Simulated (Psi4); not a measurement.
**C2H7AlO (SMILES C[CH2][AlH][OH]): B3LYP/6-31G(d) (spherical functions)**

Aim: the energy change on altering one bond length of C2H7AlO at B3LYP/6-31G* (spherical functions), from 2 runs. 

The results are computed with Psi4 1.11.

5 further runs of the same task are left out: 4 that didn't finish, 1 set aside as unsound or not needed. Runs told in other sessions of the task aren't counted.

## 1. The structure to begin with

The species is C2H7AlO (11 atoms), meant as a singlet with charge 0. SMILES: `C[CH2][AlH][OH]`. Geometry: relaxed at PBE0-D4/def2-TZVP. This is one conformer, not always the lowest.

Bond lengths: C1–C2 1.529 Å, C2–Al3 1.957 Å, Al3–O4 1.701 Å, C1–H5 1.094 Å, C1–H6 1.094 Å, C1–H7 1.094 Å, C2–H8 1.098 Å, C2–H9 1.098 Å, Al3–H10 1.582 Å, O4–H11 0.956 Å. Some angles: C1–C2–Al3 116.3°, C2–Al3–O4 121.1°, C1–C2–H8 110.2°, C1–C2–H9 110.2°, Al3–C2–H8 107.6°, Al3–C2–H9 107.6°, C2–C1–H5 111.7°, C2–C1–H6 112.3°, C2–C1–H7 111.7°, C2–Al3–H10 123.9°.

## 2. Energy and gradient at B3LYP/6-31G(d) (spherical functions)

File c2h7alo.json:

```json
{
  "schema_name": "qcschema_input",
  "schema_version": 1,
  "molecule": {
    "schema_name": "qcschema_molecule",
    "schema_version": 2,
    "symbols": ["C", "C", "Al", "O", "H", "H", "H", "H", "H", "H", "H"],
    "geometry": [-2.10061956, 1.56733885, 0.20106686, 0.33240283, 0.73321374, 1.51556035, 2.37066142, -1.79127139, -0.26040426, 1.44110514, -2.97972015, -3.09782804, -3.38449949, -0.02248774, -0.11092692, -3.14185865, 2.97631865, 1.29937568, -1.72078461, 2.40618827, -1.64954193, -0.0931635, -0.01889726, 3.40282983, 1.54730775, 2.37500779, 1.8857577, 4.95542882, -2.87748597, 0.77932305, -0.08277, -2.4757302, -3.92647294],
    "molecular_charge": 0,
    "molecular_multiplicity": 1,
    "fix_symmetry": "c1",
    "fix_com": true,
    "fix_orientation": true
  },
  "driver": "gradient",
  "model": {
    "method": "b3lyp",
    "basis": "6-31G*"
  },
  "keywords": {
    "puream": true,
    "e_convergence": 1e-09,
    "d_convergence": 1e-08,
    "scf_type": "pk",
    "dft_radial_points": 99,
    "dft_spherical_points": 590
  }
}
```

Run with:

```sh
$ psi4 --qcschema c2h7alo.json -n 1 --memory 2200MB
```

stdout:

```text
[...]
  Running in c1 symmetry.
[...]
  Nuclear repulsion =  154.697806253555740
[...]
  Multiplicity = 1
[...]
  Nalpha       = 20
  Nbeta        = 20
[...]
    Number of basis functions: 74
[...]
   @RKS iter   1:  -397.62891987755978   -3.71383e-01   1.38673e-02 DIIS/ADIIS
[...]
   @RKS iter  12:  -398.12209150008050   -3.97904e-13   2.53614e-09 DIIS
[...]
    Orbital Energies [Eh]
    ---------------------
    Doubly Occupied:
       1A    -56.018743     2A    -19.120160     3A    -10.172596
       4A    -10.155750     5A     -4.117860     6A     -2.674901
       7A     -2.668741     8A     -2.666741     9A     -0.964534
      10A     -0.746776    11A     -0.608322    12A     -0.494057
      13A     -0.437067    14A     -0.421684    15A     -0.373149
      16A     -0.347190    17A     -0.346279    18A     -0.323219
      19A     -0.311446    20A     -0.261188
[...]
  @RKS Final Energy:  -398.12209150008050
   => Energetics <=
    Nuclear Repulsion Energy =            154.6978062535557399
    One-Electron Energy =                -855.5600052157919890
    Two-Electron Energy =                 335.7210567937340784
    DFT Exchange-Correlation Energy =     -32.9809493315783797
    Empirical Dispersion Energy =           0.0000000000000000
    VV10 Nonlocal Energy =                  0.0000000000000000
    Total Energy =                       -398.1220915000805007
[...]
 Multipole Moments:
 ------------------------------------------------------------------------------------
     Multipole            Electronic (a.u.)      Nuclear  (a.u.)        Total (a.u.)
 ------------------------------------------------------------------------------------
 L = 1.  Multiply by 2.5417464519 to convert [e a0] to [Debye]
 Dipole X            :        -30.4265160           29.8177995           -0.6087165
 Dipole Y            :         31.4376550          -30.9580602            0.4795948
 Dipole Z            :         16.2929025          -16.1877720            0.1051306
 Magnitude           :                                                    0.7820482
[...]
  -Total Gradient:
     Atom            X                  Y                   Z
    ------   -----------------  -----------------  -----------------
       1        0.002937399778    -0.001064852900     0.001387654050
       2       -0.002921248479     0.000124121777    -0.002937056630
       3       -0.003536290315    -0.001493627203    -0.005929969338
       4       -0.005742689261     0.007099969494     0.004955380664
       5        0.001762374888     0.001640347648     0.000239173771
       6        0.001452928835    -0.001760263063    -0.001208048982
       7       -0.000228141884    -0.001255609911     0.002092669823
       8        0.000779837268     0.000643503436    -0.001896749537
       9       -0.000978428181    -0.001855526214    -0.000265877457
      10       -0.000986074193     0.000662821442    -0.000066159801
      11        0.007468560719    -0.002733751721     0.003648127037
[...]
```

It took 44 s on 1 thread of Intel Xeon Platinum 8175M at 2.50GHz (Skylake/Cascade Lake), shared host; peak memory 1.4 GiB.

## 3. The distorted shape

File c2h7alo.py:

```python
import psi4

psi4.set_memory('2200 MB')
psi4.set_num_threads(1)
psi4.set_output_file('run.log', False)

m = psi4.geometry("""
0 1
C
C 1 1.9871
Al 2 1.957353 1 116.27952
O 3 1.700583 2 121.12693 1 -0.38562
H 1 1.093905 2 111.69953 3 59.81955
H 1 1.094218 5 106.94593 2 -123.22362
H 1 1.093836 5 106.92451 6 -114.28607
H 2 1.098417 3 107.59157 4 123.74166
H 2 1.098413 8 104.14862 3 -114.05817
H 3 1.582401 4 115.00439 2 -179.94686
H 4 0.955872 3 123.08474 10 -179.94909
symmetry c1
""")

psi4.set_options({
    'basis': '6-31G*',
    'puream': True,
    'e_convergence': 1e-09,
    'd_convergence': 1e-08,
    'scf_type': 'pk',
    'dft_radial_points': 99,
    'dft_spherical_points': 590,
})

e, wfn = psi4.gradient("b3lyp", return_wfn=True)
psi4.oeprop(wfn, "QUADRUPOLE", "DIPOLE", "MAYER_INDICES")
print('gradient / Eh bohr^-1')
print(e.np.round(6))
print(f'energy = {wfn.energy():.10f} Eh')
```

Run with:

```sh
$ python c2h7alo.py
```

run.log (excerpt; [...] marks lines left out):

```text
[...]
  Running in c1 symmetry.
[...]
  Nuclear repulsion =  147.506351221950013
[...]
  Multiplicity = 1
[...]
  Nalpha       = 20
  Nbeta        = 20
[...]
    Number of basis functions: 74
[...]
   @RKS iter   1:  -397.64687478176575   -7.41669e-01   1.29539e-02 ADIIS/DIIS
[...]
   @RKS iter  12:  -398.07195052644585   -7.38964e-13   2.87814e-09 DIIS
[...]
    Orbital Energies [Eh]
    ---------------------
    Doubly Occupied:
       1A    -56.020919     2A    -19.117125     3A    -10.195823
       4A    -10.180128     5A     -4.119513     6A     -2.676610
       7A     -2.670484     8A     -2.668353     9A     -0.961476
      10A     -0.693559    11A     -0.634784    12A     -0.491663
      13A     -0.409835    14A     -0.400230    15A     -0.373832
      16A     -0.358506    17A     -0.332305    18A     -0.308718
      19A     -0.307963    20A     -0.266768
[...]
  @RKS Final Energy:  -398.07195052644585
   => Energetics <=
    Nuclear Repulsion Energy =            147.5063512219500126
    One-Electron Energy =                -841.2296233532217684
    Two-Electron Energy =                 328.5287941719464584
    DFT Exchange-Correlation Energy =     -32.8774725671205559
    Empirical Dispersion Energy =           0.0000000000000000
    VV10 Nonlocal Energy =                  0.0000000000000000
    Total Energy =                       -398.0719505264458462
[...]
  -Total Gradient:
     Atom            X                  Y                   Z
    ------   -----------------  -----------------  -----------------
       1        0.000047646309    -0.001752875252    -0.052170277133
       2       -0.000011844437     0.002502436905     0.056253699504
       3       -0.000103265260    -0.004319277220     0.004858090911
       4        0.000016772118     0.010482228435    -0.006352007480
       5        0.003245568643     0.001463427953    -0.010238268064
       6        0.000002079387    -0.003153365981    -0.010494816203
       7       -0.003280915940     0.001479311757    -0.010235845898
       8        0.002916526324    -0.002543089847     0.010478434315
       9       -0.002897952051    -0.002502508183     0.010461674652
      10        0.000020202095    -0.000351292783    -0.000949844346
      11        0.000045882577    -0.001285678755     0.008397331466
[...]
```

On the terminal:

```text
gradient / Eh bohr^-1
[[ 4.8000e-05 -1.7530e-03 -5.2170e-02]
 [-1.2000e-05  2.5020e-03  5.6254e-02]
 [-1.0300e-04 -4.3190e-03  4.8580e-03]
 [ 1.7000e-05  1.0482e-02 -6.3520e-03]
 [ 3.2460e-03  1.4630e-03 -1.0238e-02]
 [ 2.0000e-06 -3.1530e-03 -1.0495e-02]
 [-3.2810e-03  1.4790e-03 -1.0236e-02]
 [ 2.9170e-03 -2.5430e-03  1.0478e-02]
 [-2.8980e-03 -2.5030e-03  1.0462e-02]
 [ 2.0000e-05 -3.5100e-04 -9.5000e-04]
 [ 4.6000e-05 -1.2860e-03  8.3970e-03]]
energy = -398.0719505264 Eh
```

Run time: 45 s. Hardware: 1 thread of Intel Xeon Platinum 8175M at 2.50GHz (Skylake/Cascade Lake), shared host; peak memory 1.4 GiB.

## 4. Results

Level: B3LYP/6-31G* (spherical functions).

| quantity | value |
| --- | --- |
| first shape: total energy | -398.12209 Eh |
| first shape: dipole moment | 1.99 D |
| first shape: HOMO energy | -7.11 eV |
| first shape: LUMO energy | -0.47 eV |
| first shape: HOMO–LUMO gap | 6.63 eV |
| first shape: largest force on an atom | 0.534 eV/Å |
| distorted shape: total energy | -398.07195 Eh |
| distorted shape: dipole moment | 2.01 D |
| distorted shape: HOMO energy | -7.26 eV |
| distorted shape: LUMO energy | -0.43 eV |
| distorted shape: HOMO–LUMO gap | 6.83 eV |
| distorted shape: largest force on an atom | 2.896 eV/Å |
| energy change with the C1–C2 bond stretched from 1.529 to 1.987 Å | 1.364 eV |

With the C1–C2 bond stretched from 1.529 to 1.987 Å the energy rises by 1.36 eV (31 kcal/mol). The first shape isn't relaxed at this level, so the change isn't measured from a minimum. The largest force (first shape) is 0.53 eV/Å: the shape isn't a stationary point for this species at this level.
